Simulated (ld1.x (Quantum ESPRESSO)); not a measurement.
**Nd: generating and testing a PAW potential**

Aim: build the potential from the settings below, then test how well it stands in for the atom: other configurations, scattering, ghost states and the plane-wave cutoff that it needs.

Program: ld1.x (Quantum ESPRESSO) 7.5. Reference atom: LDA (PZ), scalar-relativistic, spherical and spin-unpolarised. All values are calculated.

### 1 The design

Typed settings, in words:

* element: neodymium (Nd, Z = 60)
* type: PAW
* frozen core: [Kr] 4d10
* valence charge: 14
* reference configuration: 4f4 5s2 5p6 5d0 6s1.75 6p0.25
* partial waves: 5s (bound): rcut 2.00, rcutus 2.30 bohr; 6s (bound): rcut 2.00, rcutus 2.30 bohr; 5p (bound): rcut 2.25, rcutus 2.70 bohr; 6p (bound): rcut 2.25, rcutus 2.70 bohr; 5d (bound, empty): rcut 2.60, rcutus 2.80 bohr; 5d channel at 4.4 Ry: rcut 2.60, rcutus 2.80 bohr; 4f (bound): rcut 1.40, rcutus 1.75 bohr; 4f channel at 0.3 Ry: rcut 1.40, rcutus 1.75 bohr
* local potential: all-electron potential smoothed inside 2.30 bohr (lloc = -1)
* core correction: Bessel-smoothed model core inside 1.75 bohr
* augmentation charge: PSQ, inside the norm-conserving radii

An earlier all-electron run gives the scale for the radii.

All-electron outer shells of the reference configuration (LDA (PZ), scalar-relativistic, ld1.x):

```tsv
shell	level (eV)	outermost node (bohr)	outermost maximum (bohr)
4p	-225.76	0.32	0.59
4d	-116.87	0.29	0.62
5s	-40.89	0.72	1.32
5p	-22.48	0.77	1.50
6s	-3.82	1.77	3.69
5d	-2.31	0.88	2.24
4f	-2.25	–	0.67
6p	-1.44	2.13	5.04
```

### 2 Generation

Nd.in reads:

```
 &input
   title='Nd', zed=60., rel=1, dft='PZ', iswitch=3,
   config='[Xe] 4f4 5d0 6s1.75 6p0.25',
   nld=4, rlderiv=3.05, eminld=-5.0, emaxld=5.0, deld=0.02
 /
 &inputp
   pseudotype=3, lpaw=.true., tm=.true., lloc=-1, rcloc=2.30,
   nlcc=.true., new_core_ps=.true., rcore=1.75,
   which_augfun='PSQ', rmatch_augfun_nc=.true.,
   file_pseudopw='Nd.UPF', file_wfcaegen='ae.wfc', file_wfcncgen='nc.wfc', file_beta='beta', file_chi='chi', file_wfcusgen='us.wfc'
 /
8
5S  1  0   2.00   0.00  2.00  2.30  0.0
6S  2  0   1.75   0.00  2.00  2.30  0.0
5P  2  1   6.00   0.00  2.25  2.70  0.0
6P  3  1   0.25   0.00  2.25  2.70  0.0
5D  3  2   0.00   0.00  2.60  2.80  0.0
5D  3  2   0.00   4.40  2.60  2.80  0.0
4F  4  3   4.00   0.00  1.40  1.75  0.0
4F  4  3   0.00   0.30  1.40  1.75  0.0
 &test
   configts(1)='4f4 5s2 5p6 5d0 6s1.75 6p0.25'
 /
```

On the command line:

```console
$ ld1.x < Nd.in > Nd.out
```

What the program wrote to Nd.out (without the banner and most projector matrices):

```text
     Program LD1 v.7.5
     --------------------------- All-electron run ----------------------------

     Nd
     scalar relativistic calculation

     atomic number is 60.00
     dft =PZ   lsd =0 sic =0 latt =0  beta=0.20 tr2=1.0E-14
     Exchange-correlation= PZ
                           (   1   1   0   0   0   0   0)
     mesh =1257 r(mesh) = 100.04854 a.u. xmin = -7.00 dx = 0.01250
     1 Ry =  13.60569312 eV, c = 137.03599908

     n l     nl                  e(Ry)          e(Ha)          e(eV)
     1 0     1S 1( 2.00)     -3186.9572     -1593.4786    -43360.7615
     2 0     2S 1( 2.00)      -515.5663      -257.7831     -7014.6363
     2 1     2P 1( 6.00)      -461.1039      -230.5520     -6273.6386
     3 0     3S 1( 2.00)      -111.8327       -55.9163     -1521.5609
     3 1     3P 1( 6.00)       -94.6561       -47.3280     -1287.8616
     4 0     4S 1( 2.00)       -22.2232       -11.1116      -302.3626
     4 1     4P 1( 6.00)       -16.5934        -8.2967      -225.7646
     3 2     3D 1(10.00)       -70.7688       -35.3844      -962.8580
     5 0     5S 1( 2.00)        -3.0055        -1.5028       -40.8919
     5 1     5P 1( 6.00)        -1.6521        -0.8261       -22.4780
     4 2     4D 1(10.00)        -8.5899        -4.2949      -116.8711
     4 3     4F 1( 4.00)        -0.1652        -0.0826        -2.2471
     5 2     5D 1( 0.00)        -0.1695        -0.0847        -2.3057
     6 0     6S 1( 1.75)        -0.2811        -0.1406        -3.8252
     6 1     6P 1( 0.25)        -0.1056        -0.0528        -1.4367

     final scf error:  8.8E-15 reached in  29 iterations

     Etot =  -19234.154193 Ry,   -9617.077097 Ha, -261693.999435 eV

     Ekin =   20467.349556 Ry,   10233.674778 Ha,  278472.477101 eV
     Encl =  -46727.923136 Ry,  -23363.961568 Ha, -635765.782458 eV
     Eh   =    7456.827820 Ry,    3728.413910 Ha,  101455.310993 eV
     Exc  =    -430.408434 Ry,    -215.204217 Ha,   -5856.005071 eV

     normalization and overlap integrals

     s(1S/1S) =  1.000000  <r> =   0.0236  <r2> =    0.0008  r(max) =   0.0151
     s(2S/2S) =  1.000000  <r> =   0.1010  <r2> =    0.0120  r(max) =   0.0857
     s(2P/2P) =  1.000000  <r> =   0.0888  <r2> =    0.0096  r(max) =   0.0693
     s(3S/3S) =  1.000000  <r> =   0.2667  <r2> =    0.0812  r(max) =   0.2449
     s(3P/3P) =  1.000000  <r> =   0.2647  <r2> =    0.0812  r(max) =   0.2389
     s(4S/4S) =  1.000000  <r> =   0.6076  <r2> =    0.4168  r(max) =   0.5659
     s(4P/4P) =  1.000000  <r> =   0.6435  <r2> =    0.4712  r(max) =   0.5875
     s(3D/3D) =  1.000000  <r> =   0.2418  <r2> =    0.0689  r(max) =   0.1956
     s(5S/5S) =  1.000000  <r> =   1.4712  <r2> =    2.4370  r(max) =   1.3240
     s(5P/5P) =  1.000000  <r> =   1.7301  <r2> =    3.4071  r(max) =   1.5003
     s(4D/4D) =  1.000000  <r> =   0.7075  <r2> =    0.5812  r(max) =   0.6176
     s(4F/4F) =  1.000001  <r> =   1.1238  <r2> =    1.8115  r(max) =   0.6657
     s(5D/5D) =  1.000000  <r> =   3.2369  <r2> =   12.9562  r(max) =   2.2382
     s(6S/6S) =  1.000000  <r> =   4.3509  <r2> =   21.4936  r(max) =   3.6901
     s(6P/6P) =  1.000000  <r> =   6.0164  <r2> =   41.4735  r(max) =   5.0438

     ------------------------ End of All-electron run ------------------------

     --------------------- Generating PAW atomic setup --------------------

      Generating local potential from pseudized AE potential:
      Matching radius rcloc =   2.3000

      Local pseudo, rcloc= 2.295 Estimated cut-off energy=     4.72 Ry

      Computing core charge for nlcc:

       r > 1.77 : true rho core
      Core charge pseudized with two Bessel functions
      Integrated core pseudo-charge :   2.14
      Wfc-us  5S rcutus= 2.295  Estimated cut-off energy=    10.39 Ry
      Wfc-us  6S rcutus= 2.295  Estimated cut-off energy=    20.78 Ry
      Wfc-us  5P rcutus= 2.734  Estimated cut-off energy=    11.42 Ry
      Wfc-us  6P rcutus= 2.734  Estimated cut-off energy=    21.11 Ry
      Wfc-us  5D rcutus= 2.803  Estimated cut-off energy=    14.38 Ry
      Wfc-us  5D rcutus= 2.803  Estimated cut-off energy=    15.26 Ry
      Wfc-us  4F rcutus= 1.743  Estimated cut-off energy=    52.23 Ry
      Wfc-us  4F rcutus= 1.743  Estimated cut-off energy=    62.82 Ry

     Required augmentation: PSQ   radius:    2.800000

     Q pseudized with Bessel functions
     Expected ecutrho=     290.3128 due to l1=  3   l2=  3

     Estimated PAW energy = -523.095861 Ryd

     The PAW screened D coefficients
     4.58129     2.07551     0.00000     0.00000     0.00000     0.00000
     0.00000     0.00000
     2.07551     0.84372     0.00000     0.00000     0.00000     0.00000
     0.00000     0.00000
     0.00000     0.00000     0.08207     0.45942     0.00000     0.00000
     0.00000     0.00000
     0.00000     0.00000     0.45942     0.17921     0.00000     0.00000
     0.00000     0.00000
     0.00000     0.00000     0.00000     0.00000     0.04361     0.04278
     0.00000     0.00000
     0.00000     0.00000     0.00000     0.00000     0.04278     0.54745
     0.00000     0.00000
     0.00000     0.00000     0.00000     0.00000     0.00000     0.00000
    -1.75660    -0.87944
     0.00000     0.00000     0.00000     0.00000     0.00000     0.00000
    -0.87944    -0.43757

     The PAW descreened D coefficients (US)
    -0.09270    -0.30934     0.00000     0.00000     0.00000     0.00000
     0.00000     0.00000
    -0.30934    -0.25588     0.00000     0.00000     0.00000     0.00000
     0.00000     0.00000
     0.00000     0.00000     0.44460    -0.18855     0.00000     0.00000
     0.00000     0.00000
     0.00000     0.00000    -0.18855    -0.60438     0.00000     0.00000
     0.00000     0.00000
     0.00000     0.00000     0.00000     0.00000     0.36633     0.47187
     0.00000     0.00000
     0.00000     0.00000     0.00000     0.00000     0.47187     1.92729
     0.00000     0.00000
     0.00000     0.00000     0.00000     0.00000     0.00000     0.00000
     3.63686     2.31057
     0.00000     0.00000     0.00000     0.00000     0.00000     0.00000
     2.31057     1.44772

     ------------------- End of pseudopotential generation -------------------

     [... the all-electron block is printed once more ...]


     Computing logarithmic derivative in   3.04021
     Computing logarithmic derivative in   3.04021
     Computing the partial wave expansion
     R is outside the sphere for l=    0 j= 0.00
     R is outside the sphere for l=    0 j= 0.00
     R is outside the sphere for l=    1 j= 0.00
     R is outside the sphere for l=    1 j= 0.00
     R is outside the sphere for l=    2 j= 0.00
     R is outside the sphere for l=    2 j= 0.00
     R is outside the sphere for l=    3 j= 0.00
     R is outside the sphere for l=    3 j= 0.00

     ---------------------- Testing the pseudopotential ----------------------

     Nd
     scalar relativistic calculation

     atomic number is 60.00   valence charge is 14.00
     dft = SLA  PZ   NOGX NOGC   lsd =0 sic =0 latt =0  beta=0.20 tr2=1.0E-14
     mesh =1257 r(mesh) = 100.04854 xmin = -7.00 dx = 0.01250

     n l     nl             e AE (Ry)        e PS (Ry)    De AE-PS (Ry)
     4 3     4F   1( 4.00)       -0.16516       -0.16519        0.00003
     1 0     5S   1( 2.00)       -3.00550       -3.00553        0.00003
     2 1     5P   1( 6.00)       -1.65210       -1.65213        0.00003
     3 2     5D   1( 0.00)       -0.16947       -0.16949        0.00002
     2 0     6S   1( 1.75)       -0.28115       -0.28117        0.00002
     3 1     6P   1( 0.25)       -0.10559       -0.10561        0.00001

     eps = 8.3E-15  iter =  6

     Etot =  -19234.154193 Ry,   -9617.077097 Ha, -261693.999435 eV
     Etotps =  -523.095859 Ry,    -261.547929 Ha,   -7117.081725 eV

     Ekin =     222.898707 Ry,     111.449353 Ha,    3032.691401 eV
     Encl =    -416.748335 Ry,    -208.374168 Ha,   -5670.149960 eV
     Ehrt =     101.162210 Ry,      50.581105 Ha,    1376.381986 eV
     Ecxc =    -430.408440 Ry,    -215.204220 Ha,   -5856.005153 eV
     (Ecc =      -2.107946 Ry,      -1.053973 Ha,     -28.680064 eV)

     ---------------------- End of pseudopotential test ----------------------
```

It took 2.4 s on 1 thread, shared host. This counts the later configuration tests of the new file too.

All-electron and pseudo partial waves u(r) = r·R(r), from the program's wave files:

```
r (bohr)    6p AE    6p PS
   0.140   0.0482   0.0145
   0.280   0.0215   0.0558
   0.420  -0.0920   0.1174
   0.560  -0.1011   0.1900
   0.700  -0.0344   0.2626
   0.840   0.0508   0.3246
   0.980   0.1222   0.3675
   1.120   0.1682   0.3856
   1.260   0.1884   0.3776
   1.400   0.1865   0.3453
   1.540   0.1678   0.2939
   1.680   0.1372   0.2300
   1.820   0.0986   0.1607
   1.960   0.0555   0.0920
   2.100   0.0102   0.0283
   2.240  -0.0355  -0.0285
   2.380  -0.0803  -0.0785
   2.520  -0.1232  -0.1231
   2.660  -0.1639  -0.1639
   2.800  -0.2018  -0.2018
   2.940  -0.2368  -0.2368
   3.080  -0.2689  -0.2689
   3.220  -0.2980  -0.2980
   3.360  -0.3242  -0.3242
   3.500  -0.3475  -0.3475
   3.640  -0.3682  -0.3682
```

### 3 Testing the new file in other configurations

Nd.test.in reads:

```
 &input
   title='Nd', zed=60., rel=1, dft='PZ', iswitch=2,
   config='[Xe] 4f4 5d0 6s1.75 6p0.25'
 /
 &test
   file_pseudo='Nd.UPF', nconf=10,
   configts(1)='4f4 5s2 5p6 5d0 6s1.75 6p0.25',
   configts(2)='4f4 5s2 5p6 5d0 6s2 6p0',
   configts(3)='4f4 5s2 5p6 5d0 6s1 6p0',
   configts(4)='4f4 5s2 5p6 5d0 6s0 6p0',
   configts(5)='4f2 5s2 5p6 5d0 6s0 6p0',
   configts(6)='4f5 5s2 5p6 5d0 6s0 6p0',
   configts(7)='4f4 5s2 5p6 5d0 6s1.5 6p0',
   configts(8)='4f4 5s2 5p6 5d1 6s1 6p0',
   configts(9)='4f4 5s2 5p6 5d0 6s1.75 6p0.25', lsdts(9)=1,
   configts(10)='4f4 5s2 5p6 5d0 6s2 6p0', lsdts(10)=1
 /
```

On the command line:

```console
$ ld1.x < Nd.test.in > Nd.test.out
```

Nd.test.out, the pseudopotential blocks, each with the warnings that came before it:

```text
     ---------------------- Testing the pseudopotential ----------------------

     Nd
     scalar relativistic calculation

     atomic number is 60.00   valence charge is 14.00
     dft =SLA  PZ   NOGX NOGC   lsd =0 sic =0 latt =0  beta=0.20 tr2=1.0E-14
     mesh =1257 r(mesh) = 100.04854 xmin = -7.00 dx = 0.01250

     n l     nl             e AE (Ry)        e PS (Ry)    De AE-PS (Ry)
     4 3     4F   1( 4.00)       -0.16516       -0.16519        0.00003
     1 0     5S   1( 2.00)       -3.00550       -3.00553        0.00003
     2 1     5P   1( 6.00)       -1.65210       -1.65213        0.00003
     3 2     5D   1( 0.00)       -0.16947       -0.16949        0.00002
     2 0     6S   1( 1.75)       -0.28115       -0.28117        0.00002
     3 1     6P   1( 0.25)       -0.10559       -0.10561        0.00001

     eps = 8.3E-15  iter =  6

     Etot =  -19234.154193 Ry,   -9617.077097 Ha, -261693.999435 eV
     Etotps =  -523.095859 Ry,    -261.547929 Ha,   -7117.081725 eV

     Ekin =     222.898707 Ry,     111.449353 Ha,    3032.691401 eV
     Encl =    -416.748335 Ry,    -208.374168 Ha,   -5670.149960 eV
     Ehrt =     101.162210 Ry,      50.581105 Ha,    1376.381986 eV
     Ecxc =    -430.408440 Ry,    -215.204220 Ha,   -5856.005153 eV
     (Ecc =      -2.107946 Ry,      -1.053973 Ha,     -28.680064 eV)

     ---------------------- End of pseudopotential test ----------------------

     ---------------------- Testing the pseudopotential ----------------------

     Nd
     [...]
     n l     nl             e AE (Ry)        e PS (Ry)    De AE-PS (Ry)
     4 3     4F   1( 4.00)       -0.14239       -0.14245        0.00006
     1 0     5S   1( 2.00)       -2.98189       -2.98188       -0.00001
     2 1     5P   1( 6.00)       -1.62875       -1.62874       -0.00001
     3 2     5D   1( 0.00)       -0.15137       -0.15139        0.00001
     2 0     6S   1( 2.00)       -0.26747       -0.26748        0.00002
     3 1     6P   1( 0.00)       -0.09400       -0.09401        0.00002

     eps = 3.1E-15  iter =  8

     Etot =  -19234.197787 Ry,   -9617.098894 Ha, -261694.592562 eV
     Etotps =  -523.139471 Ry,    -261.569735 Ha,   -7117.675101 eV
     dEtot_ae =      -0.043594 Ry
     dEtot_ps =      -0.043612 Ry,   Delta E=       0.000018 Ry

     [...]
     ---------------------- End of pseudopotential test ----------------------

     ---------------------- Testing the pseudopotential ----------------------

     Nd
     [...]
     n l     nl             e AE (Ry)        e PS (Ry)    De AE-PS (Ry)
     4 3     4F   1( 4.00)       -0.58179       -0.58159       -0.00021
     1 0     5S   1( 2.00)       -3.42648       -3.42662        0.00014
     2 1     5P   1( 6.00)       -2.07173       -2.07186        0.00013
     3 2     5D   1( 0.00)       -0.55383       -0.55392        0.00009
     2 0     6S   1( 1.00)       -0.62143       -0.62145        0.00002
     3 1     6P   1( 0.00)       -0.39541       -0.39543        0.00002

     eps = 3.8E-15  iter = 10

     Etot =  -19233.757083 Ry,   -9616.878542 Ha, -261688.596477 eV
     Etotps =  -522.698588 Ry,    -261.349294 Ha,   -7111.676586 eV
     dEtot_ae =       0.397110 Ry
     dEtot_ps =       0.397270 Ry,   Delta E=      -0.000160 Ry

     [...]
     ---------------------- End of pseudopotential test ----------------------

     ---------------------- Testing the pseudopotential ----------------------

     Nd
     [...]
     n l     nl             e AE (Ry)        e PS (Ry)    De AE-PS (Ry)
     4 3     4F   1( 4.00)       -1.09202       -1.09108       -0.00095
     1 0     5S   1( 2.00)       -3.94292       -3.94312        0.00020
     2 1     5P   1( 6.00)       -2.58358       -2.58383        0.00024
     3 2     5D   1( 0.00)       -1.00799       -1.00831        0.00032
     2 0     6S   1( 0.00)       -0.98569       -0.98574        0.00006
     3 1     6P   1( 0.00)       -0.69828       -0.69851        0.00023

     eps = 3.1E-16  iter = 10

     Etot =  -19232.949367 Ry,   -9616.474684 Ha, -261677.606944 eV
     Etotps =  -521.890586 Ry,    -260.945293 Ha,   -7100.683151 eV
     dEtot_ae =       1.204826 Ry
     dEtot_ps =       1.205273 Ry,   Delta E=      -0.000447 Ry

     [...]
     ---------------------- End of pseudopotential test ----------------------

     BEWARE! Errors in PS-KS equations
     Warning: n=1, l=0 expected 0 nodes, found 1
     Warning: n=2, l=0 expected 1 nodes, found 2
     Warning: n=2, l=1 expected 0 nodes, found 1
     ---------------------- Testing the pseudopotential ----------------------

     Nd
     [...]
     n l     nl             e AE (Ry)        e PS (Ry)    De AE-PS (Ry)
     4 3     4F   1( 2.00)       -3.68437       -2.53132       -1.15304  !
     1 0     5S   1( 2.00)       -6.12050       -5.10106       -1.01944  !
     2 1     5P   1( 6.00)       -4.61227       -4.61227        0.00000
     3 2     5D   1( 0.00)       -2.67277       -2.67277        0.00000
     2 0     6S   1( 0.00)       -2.22883       -2.22883        0.00000
     3 1     6P   1( 0.00)       -1.78763       -1.78763        0.00000

     eps = 1.6E-17  iter = 14

     Etot =  -19228.302562 Ry,   -9614.151281 Ha, -261614.383932 eV
     Etotps =  -450.295421 Ry,    -225.147710 Ha,   -6126.581307 eV
     dEtot_ae =       5.851632 Ry
     dEtot_ps =      72.800438 Ry,   Delta E=     -66.948806 Ry

     [...]
     ---------------------- End of pseudopotential test ----------------------
```

6 tests gave no usable energy difference (4f2 5s2 5p6 5d0 6s0 6p0; 4f5 5s2 5p6 5d0 6s0 6p0; 4f4 5s2 5p6 5d0 6s1.5 6p0; 4f4 5s2 5p6 5d1 6s1 6p0); the test run stopped with "negative rho".

Excitation and ionisation energies from 4f4 5s2 5p6 5d0 6s1.75 6p0.25, with the error of the potential.

| valence configuration | charge | ΔE all-electron (eV) | error AE − PS (meV) |
| --- | --- | --- | --- |
| 4f4 5s2 5p6 5d0 6s2 6p0 | 0 | -0.593 | +0.2 |
| 4f4 5s2 5p6 5d0 6s1 6p0 | +1 | 5.403 | -2.2 |
| 4f4 5s2 5p6 5d0 6s0 6p0 | +2 | 16.392 | -6.1 |

### 4 Does it scatter like the atom?

Taken from the files of the generation run. The phase is arctan(r·u′/u) with u = r·R, unwrapped, with energies in Ry. A pole is an energy at which the radial function vanishes at the test radius. The pseudo phase is shifted by a multiple of π to meet the all-electron one at the reference energy. Levels narrower than the energy grid can be missing from the poles. Left out: s, p, where the overlap operator is not positive , so their phases aren't trusted. The last column is the largest difference on the grid between −1 and +1 Ry.

```tsv
channel	radius (bohr)	reference (Ry)	poles AE	poles PS	window around the reference with phases within 0.05 rad (Ry)	largest difference near zero (rad)
d	3.04	-0.17	0.66	0.65	below 2.5	0.006
f	3.04	-0.17	-0.11, 3.28	-0.11, 3.31	the whole range	0.000
```

Phases (rad) along the scan:

```
E (Ry)    d AE    d PS    f AE    f PS
 -5.00   1.419   1.419   1.431   1.431
 -4.48   1.410   1.409   1.423   1.423
 -3.96   1.399   1.398   1.415   1.415
 -3.44   1.385   1.384   1.405   1.405
 -2.92   1.367   1.365   1.393   1.393
 -2.40   1.341   1.340   1.378   1.378
 -1.88   1.303   1.301   1.358   1.358
 -1.36   1.235   1.233   1.329   1.329
 -0.84   1.070   1.067   1.281   1.281
 -0.32   0.142   0.140   1.068   1.068
  0.20  -1.339  -1.341  -1.875  -1.875
  0.72  -1.588  -1.592  -2.087  -2.087
  1.24  -1.705  -1.712  -2.699  -2.698
  1.76  -1.821  -1.833  -4.042  -4.040
  2.28  -2.030  -2.059  -4.482  -4.479
  2.80  -2.759  -2.854  -4.633  -4.630
  3.32  -4.069  -4.094  -4.718  -4.714
  3.84  -4.434  -4.436  -4.786  -4.779
  4.36  -4.562  -4.562  -4.861  -4.848
  4.88  -4.630  -4.631  -4.984  -4.947
```

### 5 Plane-wave convergence, by spherical Bessel functions

This step uses the generator's waves and projectors in a separate script. Basis: spherical Bessel functions vanishing at 20 bohr, q² up to the cutoff; potential fixed at the reference.

No cutoffs are read. The overlap operator is not positive in s, p (lowest eigenvalue -0.164), so the test is not defined there. The ghost test is not conclusive.

### 6 Outcome

```
                                                quantity                                                     value
                                                 cutoffs                                            not determined
                                            bound ghosts                                            not determined
                            largest test error (AE − PS)  -6.1 meV, for 4f4 5s2 5p6 5d0 6s0 6p0 (6 tests unsolved)
largest phase difference near zero energy, channels read                                                 0.006 rad
         lowest eigenvalue of the overlap (Bessel basis)                                                -0.164 (p)
               density cutoff estimated by the generator                                                    290 Ry
```

What this shows: The overlap operator is not positive definite in s, p, so a plane-wave run would break down once the basis is large enough. The worst unpolarised test, 4f4 5s2 5p6 5d0 6s0 6p0, is off by 6.1 meV on 16.4 eV; by total energies transferability rates as good where solved. The test run broke off, so later configurations gave nothing; the verdict rests on few tests. No cutoffs are read. Ghosts could not be judged. Near zero energy the phases of the channels with partial waves that could be evaluated agree within 0.006 rad. These are tests on the free atom; a crystal test is still owed.
